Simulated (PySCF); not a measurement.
# IrF6 (-3): ligand-field states, spin distribution

Aim: compute the ligand-field states, spin distribution of IrF6 (-3).

Programs: PySCF 2.14.0, with routines of our own; each step states its level. All values are computed. Atoms count from 0.

### 1 The starting structure

7 atoms, charge -3, states of the metal's open shell are computed; geometry from: model start, shaken.

### 2 Optimising the geometry at PBE0-D3(BJ)/def2-TZVP

Job settings and geometry (Å):

```
{"job": {"xc": "PBE0", "basis": "def2-TZVP", "d3": "d3bj", "grid": 1, "maxiter": 45, "solvent": "water", "kind": "geom"}, "charge": -3, "metal": "Ir", "open_shell": "d6"}
Ir     0.000020     0.004480    -0.004110
F     -0.013360    -0.006820     1.965130
F      0.000900     0.020100    -1.987380
F      1.970690     0.007350     0.005350
F     -1.978420    -0.013960    -0.000440
F      0.010430     1.959840    -0.006860
F     -0.028520    -1.999340    -0.027630
```

On the command line:

```sh
OMP_NUM_THREADS=1 python lf_run.py task.json out
```

The driver reads the jobs from task.json and runs them one after another.

Output:

```text
step   0  E = -703.64846549  max force = 0.029953
step   1  E = -703.65534442  max force = 0.007170
step   2  E = -703.65607598  max force = 0.001420
step   3  E = -703.65610383  max force = 0.000179
step   4  E = -703.65611237  max force = 0.000189
optimisation converged
```

Wall time 2.4 min (1 thread of Arm Neoverse V1, shared host); peak memory 1.4 GiB.

Relaxation path:

```
step  energy from step 0 (eV)  largest force component (eV/Å)
   0                   0.0000                          1.5402
   1                  -0.1872                          0.3687
   2                  -0.2071                          0.0730
   3                  -0.2078                          0.0092
   4                  -0.2081                          0.0097
```

Close pairs (by a distance rule), those that changed most:

```
  bond  before (Å)  after (Å)  change (Å)
Ir0–F5       1.955      2.034      +0.078
Ir0–F1       1.969      2.034      +0.064
Ir0–F3       1.971      2.034      +0.063
Ir0–F4       1.979      2.033      +0.055
Ir0–F2       1.983      2.034      +0.050
Ir0–F6       2.004      2.034      +0.029
```


```
                         at the end point                value
  point group (found at 0.08 Å tolerance)                   Oh
rotational constants (GHz, main isotopes)  1.609, 1.608, 1.607
```

### 3 Ligand-field states: state-averaged CASSCF in water

Job settings and geometry (Å):

```
{"job": {"kind": "lf", "basis": {"metal": "x2c-TZVPall", "ligand": "x2c-SVPall"}, "nevpt": true, "solvent": "water"}, "charge": -3, "metal": "Ir", "open_shell": "d6"}
Ir     0.000000     0.000000     0.000000
F      2.033585     0.000000     0.000000
F     -2.033585    -0.000000    -0.000000
F     -0.000000     2.033585    -0.000000
F      0.000000    -2.033585     0.000000
F     -0.000000     0.000000     2.033585
F      0.000000    -0.000000    -2.033585
```

With the program's defaults for keys left out, this is: state-averaged CASSCF of the metal d shell, SC-NEVPT2 on the averaged canonical orbitals, state-interaction spin-orbit coupling.

Output:

```text
basis functions 165, electrons 134, active (6e, 5o)
stage 1: DIIS on the effective Fock matrix, level shift 0.30
cycle   1  E = -18326.7361516135  dE = -1.833e+04  max|g| = 1.447e+01
cycle   2  E = -18223.6578059479  dE =  1.031e+02  max|g| = 1.817e+01
cycle   3  E = -17564.7934244631  dE =  6.589e+02  max|g| = 3.167e+01
cycle   4  E = -18407.9609691207  dE = -8.432e+02  max|g| = 9.109e+00
cycle   5  E = -18418.1267292180  dE = -1.017e+01  max|g| = 2.941e+00
cycle   6  E = -18421.8873914879  dE = -3.761e+00  max|g| = 1.429e+00
cycle   7  E = -18423.3820194828  dE = -1.495e+00  max|g| = 5.647e-01
cycle   8  E = -18423.4920215984  dE = -1.100e-01  max|g| = 2.229e-01
cycle   9  E = -18423.5196569397  dE = -2.764e-02  max|g| = 9.236e-02
cycle  10  E = -18423.5223033631  dE = -2.646e-03  max|g| = 4.356e-02
cycle  11  E = -18423.5229249201  dE = -6.216e-04  max|g| = 1.509e-02
cycle  12  E = -18423.5231071305  dE = -1.822e-04  max|g| = 7.765e-03
cycle  13  E = -18423.5231429266  dE = -3.580e-05  max|g| = 3.267e-03
cycle  14  E = -18423.5231510543  dE = -8.128e-06  max|g| = 1.810e-03
cycle  15  E = -18423.5231530212  dE = -1.967e-06  max|g| = 8.794e-04
cycle  16  E = -18423.5231534375  dE = -4.163e-07  max|g| = 4.269e-04
cycle  17  E = -18423.5231535334  dE = -9.589e-08  max|g| = 2.054e-04
cycle  18  E = -18423.5231535560  dE = -2.260e-08  max|g| = 9.751e-05
cycle  19  E = -18423.5231535613  dE = -5.239e-09  max|g| = 4.425e-05
cycle  20  E = -18423.5231535625  dE = -1.197e-09  max|g| = 1.994e-05
cycle  21  E = -18423.5231535627  dE = -2.401e-10  max|g| = 8.892e-06
converged average energy = -18423.5231535627

 mult deg   label        CASSCF/cm-1   NEVPT2/cm-1
   1   1   1A1g                0.0           0.0
   3   3   3T1g            15940.3       19773.4
   3   3   3T2g            20924.9       24155.8
   1   3   1T1g            22263.1       25688.4
   5   3   5T2g            22569.5       31381.6
   1   3   1T2g            32265.2       34195.2
   3   3   3T1g            38468.1       45482.8
   3   3   3T2g            39294.7       46225.9
   3   2   3Eg             41961.6       48776.2
   3   3   3T1g            42388.4       48815.8
   3   3   3T2g            44967.5       50063.0
   1   3   1T2g            46238.8       52392.7
   1   2   1Eg             46799.7       52725.2
   1   1   1A1g            47801.7       53600.7
   1   3   1T1g            52760.7       57932.6
   5   2   5Eg             46936.7       58251.9
   1   3   1T2g            53914.1       58501.9
   1   1   1A2g            53447.3       58526.0
   3   1   3A2g            53608.7       60101.2
   3   3   3T1g            57952.1       61878.0
   1   2   1Eg             61469.4       65514.6
   1   3   1T2g            65590.0       70131.0
   3   2   3Eg             62956.3       72713.7
   3   3   3T1g            64821.5       73623.1
   3   3   3T2g            65425.6       74663.2
   3   1   3A1g            66253.4       75521.0
   1   2   1Eg             70281.8       76337.8
   3   2   3Eg             69871.8       77790.1
   3   1   3A2g            74405.1       80413.5
   1   3   1T2g            74317.6       80691.6
   1   1   1A1g            74465.9       80820.7
   1   1   1A2g            73185.7       81412.3
   1   3   1T1g            76035.6       83398.1
   3   3   3T2g            82752.1       88620.0
   1   2   1Eg             88121.4       88687.1
   3   3   3T1g            82981.6       89242.6
   1   1   1A1g            88227.8       90044.7
   1   3   1T1g            90424.3       95534.0
   1   3   1T2g            88576.9       96272.9
   3   3   3T1g            94168.1      104248.8
   1   2   1Eg            104625.4      113881.9
   1   3   1T2g           111114.7      116301.7
   1   1   1A1g           128700.7      131368.1

spin-orbit levels / cm-1
      0.00  x1  1A1g 0.85 3T1g 0.14
  17777.36  x2  3T1g 0.65 3T2g 0.22 5T2g 0.09
  18930.27  x3  3T1g 0.81 5T2g 0.07 3T2g 0.05
  19259.58  x3  3T1g 0.38 3T2g 0.33 1T1g 0.14
  24246.67  x1  3T1g 0.60 5T2g 0.20 1A1g 0.14
  24820.16  x3  3T1g 0.46 3T2g 0.30 1T1g 0.12
  26559.77  x2  3T2g 0.64 3T1g 0.28
  27454.63  x3  3T2g 0.66 5T2g 0.25 3T1g 0.05
  29491.70  x1  3T2g 0.95
  29539.43  x3  1T1g 0.64 3T2g 0.20 5T2g 0.10
  31807.42  x3  5T2g 0.68 3T2g 0.25 3A2g 0.04
  34692.43  x3  5T2g 0.81 3T2g 0.12
  34703.81  x2  5T2g 0.84 3T2g 0.09
  35853.97  x3  1T2g 0.81 3T2g 0.06 5T2g 0.03
  37246.69  x3  5T2g 0.84 3T1g 0.08
  37589.41  x3  5T2g 0.79 3T1g 0.12 3T1g 0.04
  38030.08  x1  5T2g 0.70 3T1g 0.15 3T1g 0.09
  44308.35  x2  3T1g 0.42 3T2g 0.19 3T2g 0.14
  46647.35  x3  3T2g 0.57 3T1g 0.29 3A2g 0.03
  47228.30  x1  3T1g 0.60 1A1g 0.14 3T1g 0.11
  47380.60  x3  3T1g 0.46 3T2g 0.39 3Eg 0.04
  48271.51  x1  3T2g 0.73 3T2g 0.21 5Eg 0.05
  48331.34  x2  3T1g 0.46 3T2g 0.27 3T2g 0.13
  48591.11  x3  3T1g 0.54 3T2g 0.12 3T2g 0.08
  49403.46  x3  3T1g 0.27 3T2g 0.21 3Eg 0.16
  49732.79  x3  3T1g 0.33 1T2g 0.19 3Eg 0.14
```

It took 28 s on 1 thread of Arm Neoverse V1, shared host; peak memory 0.67 GiB.

Warnings kept with the result: strongly covalent, metal-shell active space is small for this complex.

Key values:

```
             quantity      value
spin-orbit constant ζ  4042 cm⁻¹
```

Powder susceptibility:

```
T (K)  χT (cm³ K/mol)  μ(eff)
    2           0.000    0.04
    5           0.001    0.07
   10           0.001    0.09
   20           0.002    0.13
   30           0.003    0.16
   50           0.005    0.21
   75           0.008    0.25
  100           0.011    0.29
  150           0.016    0.36
  200           0.021    0.41
  250           0.027    0.46
  300           0.032    0.51
```

Orbitals, density, ELF and potential are computed afterwards from the orbital file.

### 4 Spin distribution: unrestricted DFT, spin states

Job settings and geometry (Å):

```
{"job": {"kind": "spin", "xc": "BP86"}, "charge": -3, "metal": "Ir", "open_shell": "d6"}
Ir     0.000000     0.000000     0.000000
F      2.033585     0.000000     0.000000
F     -2.033585    -0.000000    -0.000000
F     -0.000000     2.033585    -0.000000
F      0.000000    -2.033585     0.000000
F     -0.000000     0.000000     2.033585
F      0.000000    -0.000000    -2.033585
```

With the program's defaults for keys left out, this is: unrestricted DFT energies of the spin multiplicities at one geometry, beside CASSCF and NEVPT2 of the metal shell.

Output:

```text
multiplicity 5
final grid: 85216 points
cycle   1  E = -18435.9096683873  dE = -1.472e-02  |g| = 5.178e-01  |ddm| = 1.488e+00
cycle   2  E = -18433.5976488988  dE =  2.312e+00  |g| = 2.041e+00  |ddm| = 6.021e+00
cycle   3  E = -18435.9497132589  dE = -2.352e+00  |g| = 4.413e-01  |ddm| = 5.989e+00
cycle   4  E = -18436.0021374746  dE = -5.242e-02  |g| = 1.935e-01  |ddm| = 1.167e+00
cycle   5  E = -18435.9999063611  dE =  2.231e-03  |g| = 1.982e-01  |ddm| = 1.128e+00
cycle   6  E = -18436.0147186129  dE = -1.481e-02  |g| = 6.030e-02  |ddm| = 1.106e+00
cycle   7  E = -18436.0156496867  dE = -9.311e-04  |g| = 4.101e-02  |ddm| = 5.387e-02
cycle   8  E = -18436.0164250454  dE = -7.754e-04  |g| = 8.359e-03  |ddm| = 8.691e-02
cycle   9  E = -18436.0164354162  dE = -1.037e-05  |g| = 7.391e-03  |ddm| = 3.061e-02
cycle  10  E = -18436.0164576375  dE = -2.222e-05  |g| = 1.670e-03  |ddm| = 2.107e-02
cycle  11  E = -18436.0164588588  dE = -1.221e-06  |g| = 4.640e-04  |ddm| = 3.950e-03
cycle  12  E = -18436.0164589465  dE = -8.773e-08  |g| = 2.403e-04  |ddm| = 2.364e-03
converged SCF energy = -18436.0164589465
multiplicity 1
final grid: 85216 points
cycle   1  E = -18436.0954287397  dE = -5.535e-02  |g| = 4.087e-01  |ddm| = 9.554e-01
cycle   2  E = -18434.5821130321  dE =  1.513e+00  |g| = 1.667e+00  |ddm| = 5.381e+00
cycle   3  E = -18436.1541470315  dE = -1.572e+00  |g| = 1.802e-01  |ddm| = 5.362e+00
cycle   4  E = -18436.1601842646  dE = -6.037e-03  |g| = 9.186e-02  |ddm| = 1.468e-01
cycle   5  E = -18436.1625389604  dE = -2.355e-03  |g| = 3.793e-02  |ddm| = 5.267e-02
cycle   6  E = -18436.1629593161  dE = -4.204e-04  |g| = 2.065e-02  |ddm| = 3.131e-02
cycle   7  E = -18436.1631086283  dE = -1.493e-04  |g| = 1.242e-03  |ddm| = 1.402e-02
cycle   8  E = -18436.1631095659  dE = -9.377e-07  |g| = 3.123e-04  |ddm| = 3.211e-03
converged SCF energy = -18436.1631095659
```

It took 24 s on 1 thread of Arm Neoverse V1, shared host; peak memory 0.72 GiB.

### 5 Spin distribution: unrestricted DFT, spin states

The job, as its differences from that of step 4:

```diff
@@ -1,2 +1,2 @@
-{"job": {"kind": "spin", "xc": "BP86"}, "charge": -3, "metal": "Ir", "open_shell": "d6"}
+{"job": {"kind": "spin", "xc": "TPSSh"}, "charge": -3, "metal": "Ir", "open_shell": "d6"}
 Ir     0.000000     0.000000     0.000000
```

Level: unrestricted DFT energies of the spin multiplicities at one geometry, beside CASSCF and NEVPT2 of the metal shell.

Output:

```text
multiplicity 5
final grid: 85216 points
cycle   1  E = -18430.7096123928  dE = -6.246e-02  |g| = 2.779e-01  |ddm| = 7.882e-01
cycle   2  E = -18430.6549595111  dE =  5.465e-02  |g| = 4.716e-01  |ddm| = 5.500e-01
cycle   3  E = -18430.7331452223  dE = -7.819e-02  |g| = 7.164e-02  |ddm| = 3.625e-01
cycle   4  E = -18430.7336616013  dE = -5.164e-04  |g| = 6.841e-03  |ddm| = 3.394e-02
cycle   5  E = -18430.7336646973  dE = -3.096e-06  |g| = 6.467e-03  |ddm| = 9.068e-03
cycle   6  E = -18430.7336794808  dE = -1.478e-05  |g| = 6.175e-04  |ddm| = 5.319e-03
cycle   7  E = -18430.7336796392  dE = -1.584e-07  |g| = 3.854e-04  |ddm| = 1.013e-03
converged SCF energy = -18430.7336796392
multiplicity 1
final grid: 85216 points
cycle   1  E = -18430.8628333551  dE = -7.095e-02  |g| = 2.344e-01  |ddm| = 7.065e-01
cycle   2  E = -18430.8133221067  dE =  4.951e-02  |g| = 4.369e-01  |ddm| = 4.630e-01
cycle   3  E = -18430.8807542114  dE = -6.743e-02  |g| = 6.439e-02  |ddm| = 3.086e-01
cycle   4  E = -18430.8812027370  dE = -4.485e-04  |g| = 7.549e-03  |ddm| = 3.359e-02
cycle   5  E = -18430.8812170279  dE = -1.429e-05  |g| = 1.809e-03  |ddm| = 6.230e-03
cycle   6  E = -18430.8812179537  dE = -9.257e-07  |g| = 1.724e-04  |ddm| = 1.203e-03
converged SCF energy = -18430.8812179537
```

It took 35 s on 1 thread of Arm Neoverse V1, shared host; peak memory 0.75 GiB.

### 6 Spin distribution: unrestricted DFT, spin states

The job, as its differences from that of step 5:

```diff
@@ -1,2 +1,2 @@
-{"job": {"kind": "spin", "xc": "TPSSh"}, "charge": -3, "metal": "Ir", "open_shell": "d6"}
+{"job": {"kind": "spin", "xc": "B3LYP"}, "charge": -3, "metal": "Ir", "open_shell": "d6"}
 Ir     0.000000     0.000000     0.000000
```

With the program's defaults for keys left out, this is: unrestricted DFT energies of the spin multiplicities at one geometry, beside CASSCF and NEVPT2 of the metal shell.

Output:

```text
multiplicity 5
final grid: 85216 points
cycle   1  E = -18429.2521568612  dE = -7.940e-02  |g| = 2.366e-01  |ddm| = 7.161e-01
cycle   2  E = -18429.2427934683  dE =  9.363e-03  |g| = 2.347e-01  |ddm| = 3.090e-01
cycle   3  E = -18429.2583906686  dE = -1.560e-02  |g| = 1.210e-01  |ddm| = 2.344e-01
cycle   4  E = -18429.2620024283  dE = -3.612e-03  |g| = 5.111e-03  |ddm| = 6.991e-02
cycle   5  E = -18429.2620084177  dE = -5.989e-06  |g| = 4.074e-03  |ddm| = 6.361e-03
cycle   6  E = -18429.2620137987  dE = -5.381e-06  |g| = 1.286e-03  |ddm| = 4.456e-03
cycle   7  E = -18429.2620143489  dE = -5.502e-07  |g| = 3.699e-04  |ddm| = 1.278e-03
converged SCF energy = -18429.2620143489
multiplicity 1
final grid: 85216 points
cycle   1  E = -18429.4016585570  dE = -8.457e-02  |g| = 2.026e-01  |ddm| = 6.424e-01
cycle   2  E = -18429.3988711280  dE =  2.787e-03  |g| = 1.562e-01  |ddm| = 2.328e-01
cycle   3  E = -18429.4030234100  dE = -4.152e-03  |g| = 1.404e-01  |ddm| = 1.947e-01
cycle   4  E = -18429.4081432908  dE = -5.120e-03  |g| = 5.525e-03  |ddm| = 7.988e-02
cycle   5  E = -18429.4081508239  dE = -7.533e-06  |g| = 1.736e-03  |ddm| = 4.507e-03
cycle   6  E = -18429.4081517371  dE = -9.132e-07  |g| = 1.353e-04  |ddm| = 1.113e-03
converged SCF energy = -18429.4081517371
```

Wall time 25 s (1 thread of Arm Neoverse V1, shared host); peak memory 0.75 GiB.

### 7 Spin distribution: unrestricted DFT, spin states

The job, as its differences from that of step 6:

```diff
@@ -1,2 +1,2 @@
-{"job": {"kind": "spin", "xc": "B3LYP"}, "charge": -3, "metal": "Ir", "open_shell": "d6"}
+{"job": {"kind": "spin", "xc": "PBE0"}, "charge": -3, "metal": "Ir", "open_shell": "d6"}
 Ir     0.000000     0.000000     0.000000
```

Method: unrestricted DFT energies of the spin multiplicities at one geometry, beside CASSCF and NEVPT2 of the metal shell.

Output:

```text
multiplicity 5
final grid: 85216 points
cycle   1  E = -18426.9443682958  dE = -6.798e-02  |g| = 2.568e-01  |ddm| = 6.423e-01
cycle   2  E = -18426.9393215941  dE =  5.047e-03  |g| = 2.131e-01  |ddm| = 2.761e-01
cycle   3  E = -18426.9506296350  dE = -1.131e-02  |g| = 1.139e-01  |ddm| = 2.083e-01
cycle   4  E = -18426.9540203216  dE = -3.391e-03  |g| = 7.195e-03  |ddm| = 6.848e-02
cycle   5  E = -18426.9540354726  dE = -1.515e-05  |g| = 3.862e-03  |ddm| = 7.933e-03
cycle   6  E = -18426.9540412242  dE = -5.752e-06  |g| = 1.314e-03  |ddm| = 5.313e-03
cycle   7  E = -18426.9540418026  dE = -5.783e-07  |g| = 4.444e-04  |ddm| = 1.223e-03
converged SCF energy = -18426.9540418026
multiplicity 1
final grid: 85216 points
cycle   1  E = -18427.0850237865  dE = -7.430e-02  |g| = 2.245e-01  |ddm| = 5.818e-01
cycle   2  E = -18427.0824737241  dE =  2.550e-03  |g| = 1.631e-01  |ddm| = 2.289e-01
cycle   3  E = -18427.0869220075  dE = -4.448e-03  |g| = 1.370e-01  |ddm| = 1.911e-01
cycle   4  E = -18427.0919033602  dE = -4.981e-03  |g| = 2.753e-03  |ddm| = 7.776e-02
cycle   5  E = -18427.0919056585  dE = -2.298e-06  |g| = 1.181e-03  |ddm| = 2.293e-03
cycle   6  E = -18427.0919060255  dE = -3.669e-07  |g| = 1.690e-04  |ddm| = 9.073e-04
converged SCF energy = -18427.0919060255
```

Wall time 24 s (1 thread of Arm Neoverse V1, shared host); peak memory 0.77 GiB.

### 8 Ligand-field states: state-averaged CASSCF (basis x2c-TZVPall) in water

The job, as its differences from that of step 7:

```diff
@@ -1,2 +1,2 @@
-{"job": {"kind": "spin", "xc": "PBE0"}, "charge": -3, "metal": "Ir", "open_shell": "d6"}
+{"job": {"kind": "lf", "basis": "x2c-TZVPall", "nevpt": true, "solvent": "water"}, "charge": -3, "metal": "Ir", "open_shell": "d6"}
 Ir     0.000000     0.000000     0.000000
```

Level: state-averaged CASSCF of the metal d shell, SC-NEVPT2 on the averaged canonical orbitals, state-interaction spin-orbit coupling.

Output:

```text
basis functions 267, electrons 134, active (6e, 5o)
stage 1: DIIS on the effective Fock matrix, level shift 0.30
cycle   1  E = -18324.2650242884  dE = -1.832e+04  max|g| = 1.289e+01
cycle   2  E = -18214.5424729640  dE =  1.097e+02  max|g| = 1.707e+01
cycle   3  E = -17528.0991204655  dE =  6.864e+02  max|g| = 2.974e+01
cycle   4  E = -18409.2524251687  dE = -8.812e+02  max|g| = 8.429e+00
cycle   5  E = -18419.9260461057  dE = -1.067e+01  max|g| = 2.298e+00
cycle   6  E = -18423.6852885297  dE = -3.759e+00  max|g| = 9.360e-01
cycle   7  E = -18424.2256471817  dE = -5.404e-01  max|g| = 2.530e-01
cycle   8  E = -18424.2746776775  dE = -4.903e-02  max|g| = 1.569e-01
cycle   9  E = -18424.2857708562  dE = -1.109e-02  max|g| = 7.112e-02
cycle  10  E = -18424.2875729800  dE = -1.802e-03  max|g| = 2.788e-02
cycle  11  E = -18424.2878799347  dE = -3.070e-04  max|g| = 1.252e-02
cycle  12  E = -18424.2879548045  dE = -7.487e-05  max|g| = 4.765e-03
cycle  13  E = -18424.2879696188  dE = -1.481e-05  max|g| = 2.361e-03
cycle  14  E = -18424.2879730653  dE = -3.446e-06  max|g| = 1.172e-03
cycle  15  E = -18424.2879737804  dE = -7.151e-07  max|g| = 5.736e-04
cycle  16  E = -18424.2879739498  dE = -1.694e-07  max|g| = 2.795e-04
cycle  17  E = -18424.2879739898  dE = -4.008e-08  max|g| = 1.347e-04
cycle  18  E = -18424.2879740004  dE = -1.051e-08  max|g| = 6.189e-05
cycle  19  E = -18424.2879740026  dE = -2.223e-09  max|g| = 2.805e-05
cycle  20  E = -18424.2879740031  dE = -4.802e-10  max|g| = 1.303e-05
cycle  21  E = -18424.2879740032  dE = -9.095e-11  max|g| = 5.907e-06
converged average energy = -18424.2879740032

 mult deg   label        CASSCF/cm-1   NEVPT2/cm-1
   1   1   1A1g                0.0           0.0
   3   3   3T1g            15279.9       18617.4
   3   3   3T2g            20254.9       22865.6
   1   3   1T1g            21597.3       24512.8
   5   3   5T2g            21356.1       29271.7
   1   3   1T2g            31474.5       32740.9
   3   3   3T1g            37155.4       43129.7
   3   3   3T2g            37988.9       43920.5
   3   3   3T1g            41030.3       46448.7
   3   2   3Eg             40694.6       46501.0
   3   3   3T2g            43585.5       47550.5
   1   3   1T2g            44932.3       50043.0
   1   2   1Eg             45427.7       50286.2
   1   1   1A1g            46441.6       51173.4
   5   2   5Eg             44954.1       54784.4
   1   3   1T1g            51350.8       55353.1
   1   1   1A2g            52061.9       55941.8
   1   3   1T2g            52466.4       55944.9
   3   1   3A2g            52177.8       57593.7
   3   3   3T1g            56419.8       58989.3
   1   2   1Eg             60029.1       62850.5
   1   3   1T2g            63970.5       67208.1
   3   2   3Eg             60920.7       69136.8
   3   3   3T1g            62873.0       70065.0
   3   3   3T2g            63428.2       71144.0
   3   1   3A1g            64251.4       71959.4
   1   2   1Eg             68491.7       73041.6
   3   2   3Eg             67792.7       74117.4
   3   1   3A2g            72512.6       76904.3
   1   3   1T2g            72412.7       77032.4
   1   1   1A1g            72468.9       77347.2
   1   1   1A2g            71200.4       77827.3
   1   3   1T1g            73986.8       79768.7
   3   3   3T2g            80748.7       84855.6
   1   2   1Eg             86414.4       85136.0
   3   3   3T1g            80907.1       85464.0
   1   1   1A1g            86474.8       86474.1
   1   3   1T1g            88373.7       91693.1
   1   3   1T2g            86323.6       92313.9
   3   3   3T1g            91533.8       99512.4
   1   2   1Eg            101942.4      109082.1
   1   3   1T2g           108573.5      111568.2
   1   1   1A1g           126096.2      126446.0

spin-orbit levels / cm-1
      0.00  x1  1A1g 0.84 3T1g 0.15
  16624.93  x2  3T1g 0.64 3T2g 0.23 5T2g 0.10
  17812.96  x3  3T1g 0.80 5T2g 0.08 3T2g 0.05
  18060.85  x3  3T1g 0.37 3T2g 0.33 1T1g 0.13
  23135.09  x1  3T1g 0.56 5T2g 0.22 1A1g 0.15
  23665.82  x3  3T1g 0.46 3T2g 0.30 1T1g 0.11
  25388.16  x2  3T2g 0.62 3T1g 0.29 5T2g 0.03
  26061.58  x3  3T2g 0.58 5T2g 0.33 3T1g 0.05
  28317.73  x1  3T2g 0.94
  28353.41  x3  1T1g 0.63 3T2g 0.17 5T2g 0.13
  30055.14  x3  5T2g 0.60 3T2g 0.32 3A2g 0.04
  32812.01  x2  5T2g 0.82 3T2g 0.10
  32846.00  x3  5T2g 0.77 3T2g 0.14
  34418.36  x3  1T2g 0.77 5T2g 0.08 3T2g 0.07
  35352.90  x3  5T2g 0.79 3T1g 0.10 1T2g 0.03
  35707.22  x3  5T2g 0.77 3T1g 0.14 3T1g 0.04
  36195.68  x1  5T2g 0.68 3T1g 0.17 3T1g 0.10
  41990.53  x2  3T1g 0.41 3T2g 0.18 3T2g 0.15
  44455.82  x3  3T2g 0.57 3T1g 0.29 3A2g 0.03
  44864.41  x1  3T1g 0.58 1A1g 0.14 5Eg 0.11
  45151.44  x3  3T1g 0.47 3T2g 0.37 5Eg 0.04
  46036.51  x1  3T2g 0.69 3T2g 0.23 5Eg 0.06
  46050.44  x2  3T1g 0.45 3T2g 0.28 3T2g 0.13
  46322.06  x3  3T1g 0.51 3T2g 0.10 3T2g 0.10
  47112.53  x3  3T1g 0.28 3T2g 0.22 3Eg 0.15
  47463.50  x3  3T1g 0.30 1T2g 0.20 3Eg 0.13
```

It took 51 s on 1 thread of Arm Neoverse V1, shared host; peak memory 1.2 GiB.

Warnings kept with the result: strongly covalent, metal-shell active space is small for this complex.

Key values:

```
             quantity      value
spin-orbit constant ζ  4032 cm⁻¹
```

Powder susceptibility:

```
T (K)  χT (cm³ K/mol)  μ(eff)
    2           0.000    0.04
   20           0.002    0.13
  100           0.011    0.30
  300           0.034    0.52
```

(Continued in part 2 of 2.)
